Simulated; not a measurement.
**FGaH: rigid scan of one bond length from a Python script**

A script is to give a rigid scan of one bond length; the system is FGaH.

Program: an electronic-structure code, driven from Python. Level of theory: CCSD(T)/def2-SVP. These are calculated values, not measurements.

**1. Starting point**

Bond lengths: F1–Ga2 1.708 Å, Ga2–H3 1.494 Å. Angles: F1–Ga2–H3 118.7°.

The script holds or builds the structure itself.

**2. The script**

fgah.py reads:

```python
"""Potential curve of FGaH along one bond."""

import logging
import sys

import dft as az
import matplotlib.pyplot as plt
import numpy as np

logging.basicConfig(stream=sys.stdout, format="%(levelname)s %(message)s")
log = logging.getLogger("dft_job")
log.setLevel(logging.INFO)

geometry_ang = [
    ("F", [-1.2173, 0.4592, -0.6247]),
    ("Ga", [0.2781, 0.402, 0.1987]),
    ("H", [0.9282, -0.926, 0.4127]),
]
system = az.Crystal.molecule()
for symbol, xyz in geometry_ang:
    system = system.atom(symbol, xyz)

symbols = [site.symbol for site in system.cartesian_sites]
start = np.array([site.position_ang for site in system.cartesian_sites])
axis = (start[0] - start[1]) / np.linalg.norm(start[0] - start[1])
moving = [0]
lengths, energies = [1.503, 1.571, 1.64, 1.708, 1.776, 1.845, 1.913, 2.016], []
for length in lengths:
    xyz = start.copy()
    xyz[moving] += (length - np.linalg.norm(start[0] - start[1])) * axis
    point = az.Crystal.molecule()
    for symbol, place in zip(symbols, xyz):
        point = point.atom(symbol, place.tolist())
    base = (
        point.calculation()
        .basis(gaussian="def2-SVP")
        .correlation("CCSD(T)")
        .spin("collinear", total=1)
    )
    rep = base.run(threads=1).report
    energies.append(rep["free_energy_ev"])
    log.info(f"r = {length:6.3f} A  E = {energies[-1]:.5f} eV  <S^2> = {abs(rep['mean_field']['state']['spin_squared']):.3f}")

# quartic fit about the minimum
fit = np.polynomial.Polynomial.fit(lengths, np.array(energies) - min(energies), 4).convert()
roots = [r.real for r in fit.deriv().roots() if abs(r.imag) < 1e-9 and fit.deriv(2)(r.real) > 0]
r_e = min(roots, key=lambda r: abs(r - lengths[int(np.argmin(energies))]))
log.info(f"minimum of the fit at {r_e:.4f} A, force constant {fit.deriv(2)(r_e):.2f} eV/A^2")
plt.figure(figsize=(4.5, 3))
plt.plot(lengths, np.array(energies) - min(energies), "o-")
plt.xlabel("bond length (A)")
plt.ylabel("E - E(min) (eV)")
plt.tight_layout()
plt.savefig("scan.png", dpi=100)
```

**3. Launch**

Run with:

```sh
> python fgah.py
```

What it wrote:

```text
INFO r =  1.503 A  E = -55056.18557 eV  <S^2> = 0.756
INFO r =  1.571 A  E = -55056.96567 eV  <S^2> = 0.756
INFO r =  1.640 A  E = -55057.42002 eV  <S^2> = 0.756
INFO r =  1.708 A  E = -55057.63182 eV  <S^2> = 0.757
INFO r =  1.776 A  E = -55057.67822 eV  <S^2> = 0.757
INFO r =  1.845 A  E = -55057.60696 eV  <S^2> = 0.758
INFO r =  1.913 A  E = -55057.45612 eV  <S^2> = 0.758
INFO r =  2.016 A  E = -55057.13075 eV  <S^2> = 0.759
INFO minimum of the fit at 1.7640 A, force constant 26.17 eV/A^2
```

It took 27 s on 1 thread of Intel Xeon Platinum 8375C at 2.90GHz (Ice Lake), shared host; peak memory 0.27 GiB.

Lines on the test bed's own set-up are left out of the output.

**4. Run by run**

The 8 runs, in the order started:

```csv
run,distance (Å),energy from run 5 (eV),<S²>,iterations in all,CPU time (s)
1,1.50,1.4926,0.76,62,3.2
2,1.57,0.7126,0.76,58,3
3,1.64,0.2582,0.76,60,3.1
4,1.71,0.0464,0.76,65,3.1
5,1.78,0.0000,0.76,64,3.2
6,1.84,0.0713,0.76,78,3.2
7,1.91,0.2221,0.76,132,3.6
8,2.02,0.5475,0.76,143,3.5
```

**5. Summary of results**

| quantity | value |
| --- | --- |
| bond length at the fit's minimum | 1.7640 Å |
| runs compared | 8 |
| range of energy | 1.493 eV |
| lowest point, distance (Å) | 1.78 |

The lowest point, at 1.78, lies inside the range. The ends stand 1.49 and 0.547 eV above it. The distance scanned is the script's pair 1, 0. What to keep in mind:
- The rest of the molecule is held rigid at a force-field or estimated start geometry, and the basis set is modest; single-reference methods fail as a bond breaks.
- The species is open-shell (spin multiplicity 2).
